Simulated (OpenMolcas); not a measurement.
# C4H12O4Si (tetramethoxysilane): CASPT2(2,2)/ANO-S-VDZ (RICD fitting, ipea shift 0.25 Eh, pt2 variant SS)

Aim: the energy of C4H12O4Si (tetramethoxysilane). 

The calculation is run with OpenMolcas 26.06.

### 1 The system as given

C4H12O4Si has 21 atoms, charge 0, and is taken as a singlet. SMILES: `CO[Si](OC)(OC)OC`. Geometry: a GFN2-xTB relaxation, a rough one for these elements and not checked as a minimum.

Some bond lengths: C1–O2 1.405 Å, O2–Si3 1.625 Å, Si3–O4 1.624 Å, O4–C5 1.405 Å, Si3–O6 1.625 Å, O6–C7 1.405 Å, Si3–O8 1.625 Å, O8–C9 1.405 Å, C1–H10 1.092 Å, C1–H11 1.090 Å, C1–H12 1.090 Å, C5–H13 1.090 Å, C5–H14 1.090 Å, C5–H15 1.092 Å, C7–H16 1.090 Å, C7–H17 1.092 Å. Some angles: C1–O2–Si3 127.7°, O2–Si3–O4 117.1°, O2–Si3–O6 105.8°, O2–Si3–O8 105.7°, O4–Si3–O6 105.7°, O4–Si3–O8 105.9°, O6–Si3–O8 117.1°, Si3–O4–C5 127.6°, Si3–O6–C7 127.7°, Si3–O8–C9 127.7°.

### 2 The energy at CASPT2(2,2)/ANO-S-VDZ (RICD fitting, ipea shift 0.25 Eh, pt2 variant SS)

coord.xyz

```xyz
21

C      1.789730    -1.672370    -1.193570
O      0.490120    -1.347660    -0.768540
Si     0.001180     0.002700    -0.009130
O     -0.063280     1.364960    -0.891570
C     -0.987660     1.690100    -1.899080
O     -1.524670    -0.285200     0.468550
C     -2.019440    -1.428570     1.118510
O      1.101000     0.276640     1.154880
C      1.216950     1.410050     1.977660
H      2.093030    -1.031020    -2.023780
H      1.775780    -2.712570    -1.520630
H      2.500570    -1.550620    -0.376060
H     -0.817110     2.731140    -2.174900
H     -2.007900     1.565410    -1.535750
H     -0.843330     1.051110    -2.772680
H     -1.749540    -2.328850     0.566130
H     -1.614290    -1.500530     2.129980
H     -3.104770    -1.333880     1.164920
H      0.373620     1.470100     2.668930
H      1.244490     2.318360     1.375300
H      2.145510     1.310700     2.540820
```

step3.input

```
* C4H12O4Si CASPT2
&GATEWAY
Coord = coord.xyz
Basis = ANO-S-VDZ
Group = NoSym
RICD
&SEWARD
&RASSCF
FileOrb = $CurrDir/step2.RasOrb
Spin = 1
Nactel = 2 0 0
Inactive = 40
Ras2 = 2
OrbListing = Nothing
OrbAppear = Compact
&CASPT2
Imaginary = 0.2
```

Run with:

```sh
$ export MOLCAS_MEM=1860
$ pymolcas step3.input > step3.log
```

What it wrote:

```text
--- Start Module: gateway ---

                                              &GATEWAY

                       available to each process: 1.9 GB of memory, 1 thread

++    Symmetry information:
      ---------------------

                    Character Table for C1

                             E
                    a        1  x, y, xy, Rz, z, xz, Ry, yz, Rx, I
--

++    Basis set information:
      ----------------------

      Basis set label: C.ANO-S...3S2P.

      Electronic valence basis set:
      ------------------
      Associated Effective Charge   6.000000 au
      Associated Actual Charge      6.000000 au
      Nuclear Model: Point charge

      Shell  nPrim  nBasis  Cartesian Spherical Contaminant
         s      10       3        X
         p       6       2        X

      Basis set label: O.ANO-S...3S2P.

      Electronic valence basis set:
      ------------------
      Associated Effective Charge   8.000000 au
      Associated Actual Charge      8.000000 au
      Nuclear Model: Point charge

      Shell  nPrim  nBasis  Cartesian Spherical Contaminant
         s      10       3        X
         p       6       2        X

      Basis set label: SI.ANO-S...4S3P.

      Electronic valence basis set:
      ------------------
      Associated Effective Charge  14.000000 au
      Associated Actual Charge     14.000000 au
      Nuclear Model: Point charge

      Shell  nPrim  nBasis  Cartesian Spherical Contaminant
         s      13       4        X
         p      10       3        X

      Basis set label: O.ANO-S...3S2P.

      Electronic valence basis set:
      ------------------
      Associated Effective Charge   8.000000 au
      Associated Actual Charge      8.000000 au
      Nuclear Model: Point charge

      Shell  nPrim  nBasis  Cartesian Spherical Contaminant
         s      10       3        X
         p       6       2        X

      Basis set label: C.ANO-S...3S2P.

      Electronic valence basis set:
      ------------------
      Associated Effective Charge   6.000000 au
      Associated Actual Charge      6.000000 au
      Nuclear Model: Point charge

      Shell  nPrim  nBasis  Cartesian Spherical Contaminant
         s      10       3        X
         p       6       2        X

      Basis set label: O.ANO-S...3S2P.

      Electronic valence basis set:
      ------------------
      Associated Effective Charge   8.000000 au
      Associated Actual Charge      8.000000 au
      Nuclear Model: Point charge

      Shell  nPrim  nBasis  Cartesian Spherical Contaminant
         s      10       3        X
         p       6       2        X

      Basis set label: C.ANO-S...3S2P.

      Electronic valence basis set:
      ------------------
      Associated Effective Charge   6.000000 au
      Associated Actual Charge      6.000000 au
      Nuclear Model: Point charge

      Shell  nPrim  nBasis  Cartesian Spherical Contaminant
         s      10       3        X
         p       6       2        X

      Basis set label: O.ANO-S...3S2P.

      Electronic valence basis set:
      ------------------
      Associated Effective Charge   8.000000 au
      Associated Actual Charge      8.000000 au
      Nuclear Model: Point charge

      Shell  nPrim  nBasis  Cartesian Spherical Contaminant
         s      10       3        X
         p       6       2        X

      Basis set label: C.ANO-S...3S2P.

      Electronic valence basis set:
      ------------------
      Associated Effective Charge   6.000000 au
      Associated Actual Charge      6.000000 au
      Nuclear Model: Point charge

      Shell  nPrim  nBasis  Cartesian Spherical Contaminant
         s      10       3        X
         p       6       2        X

      Basis set label: H.ANO-S...2S.

      Electronic valence basis set:
      ------------------
      Associated Effective Charge   1.000000 au
      Associated Actual Charge      1.000000 au
      Nuclear Model: Point charge

      Shell  nPrim  nBasis  Cartesian Spherical Contaminant
         s       7       2        X
--

++    Molecular structure info:
      -------------------------

                    ************************************************
                    **** Cartesian Coordinates / bohr, angstrom ****
                    ************************************************

     Center  Label                x              y              z                     x              y              z
        1      C1               3.382100      -3.160321      -2.255520              1.789730      -1.672370      -1.193570
        2      O2               0.926193      -2.546708      -1.452330              0.490120      -1.347660      -0.768540
        3      SI3              0.002230       0.005102      -0.017253              0.001180       0.002700      -0.009130
[... 17 lines of this table left out ...]
       21      H21              4.054426       2.476864       4.801454              2.145510       1.310700       2.540820

                    *************************************************
                    **** InterNuclear Distances / bohr, angstrom ****
                    *************************************************

     Atom centers         bohr        angstrom
   12 H12       1 C1      2.060095        1.090156
   14 H14       5 C5
   16 H16       7 C7      2.060125        1.090171
[... 67 lines left out ...]
      Nuclear repulsion energy =  632.99371635
[... 68 lines left out ...]
                                         RASSCF iterations: Energy and convergence statistics
[... 8 lines left out ...]
      Convergence after  4 iterations
[... 7 lines left out ...]
      Note: transformation to natural orbitals
[... 2 lines left out ...]
      printout of CI-coefficients larger than  0.05 for root  1
      energy=    -746.790807
      conf/sym  11     Coeff  Weight
[... 3 lines left out ...]
      Natural orbitals and occupation numbers for root  1
[... 3 lines left out ...]
      *                                                    Final results                                                     *
[... 2 lines left out ...]
++    Final optimization conditions:
[... 3 lines left out ...]
      RASSCF energy for state  1                   -746.79080681
[... 9 lines left out ...]
      Final state energy(ies):
[... 2 lines left out ...]
::    RASSCF root number  1 Total energy:   -746.79080681
      Von Neumann Entropy (Root   1) =  0.08106
[... 33 lines left out ...]
      Dipole Moment (debye):
[... 32 lines left out ...]
      Total        0.1417   0.1279   0.1395   0.1260   0.1145   0.1280   0.1163   0.1419   0.1169   0.1280

                   H21
      Nuclear      1.0000
      Electronic  -0.8580

      Total        0.1420
--

      Natural Bond Order analysis for root number:  1

++    Natural Bond Order analysis
      ---------------------------
      Based on LoProp computed density
      -------------------------------------------------------------------------------------
      Atom A       Atom B       Bond Order | Atom A       Atom B       Bond Order
        C7           H16            0.775  |   C9           H20            0.777
      -------------------------------------------------------------------------------------
      NBO located      3.104 electrons involved in    2 bonds.
      NBO located      0.999 non-bonded electrons on atom C1
      NBO located      1.000 non-bonded electrons on atom O2
      NBO located      0.984 non-bonded electrons on atom SI3
      NBO located      1.000 non-bonded electrons on atom SI3
      NBO located      0.996 non-bonded electrons on atom SI3
      NBO located      0.996 non-bonded electrons on atom SI3
      NBO located      0.996 non-bonded electrons on atom SI3
      NBO located      1.000 non-bonded electrons on atom O4
      NBO located      0.999 non-bonded electrons on atom C5
      NBO located      1.000 non-bonded electrons on atom O6
      NBO located      0.995 non-bonded electrons on atom C7
      NBO located      1.000 non-bonded electrons on atom O8
      NBO located      0.995 non-bonded electrons on atom C9
      The remaining   28.895 electrons are to be considered as diffuse
--

--

      Average orbitals are written to the RASORB file
      Natural orbitals for root   1 are written to the RASORB.1 file
      Spin density orbitals for root   1 are written to the SPDORB.1 file

--- Stop Module: rasscf /rc=_RC_ALL_IS_WELL_ ---
--- Module rasscf spent 2 seconds ---

--- Start Module: caspt2 ---

                                              &CASPT2

                       available to each process: 1.9 GB of memory, 1 thread

++    Wave function specifications:
      -----------------------------

      Number of closed shell electrons          60
      Number of electrons in active shells       2
      Max number of holes in RAS1 space          0
      Max number of electrons in RAS3 space      0
      Number of inactive orbitals               30
      Number of active orbitals                  2
      Number of secondary orbitals              67
      Spin quantum number                      0.0
      State symmetry                             1
      Number of CSFs                             3
      Number of CASSCF root(s) available         1
      CASPT2 state passed to geometry opt.       1
      A file JOBMIX will be created
      This is a CASSCF or RASSCF reference function
--

++    Orbital specifications:
      -----------------------

      Symmetry species                           1
                                                 a
      Frozen orbitals                           10
      Inactive orbitals                         30
      Active orbitals                            2
      Secondary orbitals                        67
      Deleted orbitals                           0
      Number of basis functions                109
--

++    CASPT2 specifications:
      ----------------------

      Type of calculation                        SS-CASPT2
      Fock operator                              state-specific
      IPEA shift                                 0.25
      Real shift                                 0.00
      Imaginary shift                            0.20
      The input orbitals will be transformed to quasi-canonical
--

--------------------------------------------------------------------------------
 Estimated memory requirements:
  POLY3 :                   250070
  RHS:                     2407744
  SIGMA :                  2368540
  PRPCTL:                        0
 Available workspace:    232481719

++ CASPT2 computation for group   1

********************************************************************************
 Multi-State initialization phase begins for group   1
--------------------------------------------------------------------------------
********************************************************************************
 Compute H0 matrices for state    1
--------------------------------------------------------------------------------
--------------------------------------------------------------------------------
 H0 matrices have been computed.

********************************************************************************
  CASPT2 EQUATION SOLUTION
--------------------------------------------------------------------------------

  Total nr of CASPT2 parameters:
   Before reduction:     2438726
   After  reduction:     2421972

 Variance of |WF0>:       2.5560642672

 The contributions to the second order correlation energy in atomic units.
-----------------------------------------------------------------------------------------------------------------------------
  IT.      VJTU        VJTI        ATVX        AIVX        VJAI        BVAT        BJAT        BJAI        TOTAL       RNORM
-----------------------------------------------------------------------------------------------------------------------------
   1    -0.000000   -0.001168   -0.000000   -0.035154   -0.003440   -0.001105   -0.017102   -0.766943   -0.824911    0.011834
   2    -0.000000   -0.001215   -0.000000   -0.035838   -0.003512   -0.001140   -0.017356   -0.767314   -0.826374    0.001401
   3    -0.000000   -0.001217   -0.000000   -0.035855   -0.003512   -0.001141   -0.017344   -0.767308   -0.826377    0.000282
   4    -0.000000   -0.001218   -0.000000   -0.035853   -0.003511   -0.001141   -0.017339   -0.767296   -0.826358    0.000049
   5    -0.000000   -0.001218   -0.000000   -0.035852   -0.003511   -0.001141   -0.017339   -0.767296   -0.826357    0.000011
   6    -0.000000   -0.001218   -0.000000   -0.035852   -0.003511   -0.001141   -0.017339   -0.767296   -0.826358    0.000002
-----------------------------------------------------------------------------------------------------------------------------

  FINAL CASPT2 RESULT:

      Reference energy:        -746.7908068124
      E2 (Non-variational):      -0.8263578460
      Shift correction:          -0.0045388649
      E2 (Variational):          -0.8308967109
      Total energy:            -747.6217035234
      Residual norm:              0.0000003744
      Reference weight:           0.77302

      Contributions to the CASPT2 correlation energy
      Active & Virtual Only:         -0.0011413231
      One Inactive Excited:          -0.0531916612
      Two Inactive Excited:          -0.7720248617

++ Denominators, etc.
--------------------------------------------------------------------------------------------------------------
 Report on small energy denominators, large coefficients, and large energy contributions.
CASE  SYMM ACTIVE-MIX  NON-ACTIVE INDICES          DENOMINATOR     RHS VALUE       COEFFICIENT     CONTRIBUTION
--

   (Skipping property calculation,
    use PROP keyword to activate)
--

  Total CASPT2 energies:
::    CASPT2 Root  1     Total energy:   -747.62170352

  A NEW JOBIPH FILE NAMED 'JOBMIX' IS PREPARED.
********************************************************************************
--- Stop Module: caspt2 /rc=_RC_ALL_IS_WELL_ ---
--- Module caspt2 spent 3 seconds ---

.##################.
.# Happy landing! #.
.##################.

    Timing: Wall=7.50 User=6.43 System=0.98
```

Run time: 7.8 s. Hardware: 1 thread of Intel Xeon Platinum 8488C (Sapphire Rapids), shared host; peak memory 0.082 GiB.

### 3 Results

Level: CASPT2(2,2)/ANO-S-VDZ (RICD fitting, ipea shift 0.25 Eh, pt2 variant SS), 10 core orbitals frozen.

| quantity | value |
| --- | --- |
| total energy | -747.62170 Eh |
| dipole moment (CASSCF density) | 0.21 D |

What this shows: Mulliken charges run from -0.90 on O8 to +2.15 on Si3; they depend strongly on the basis.
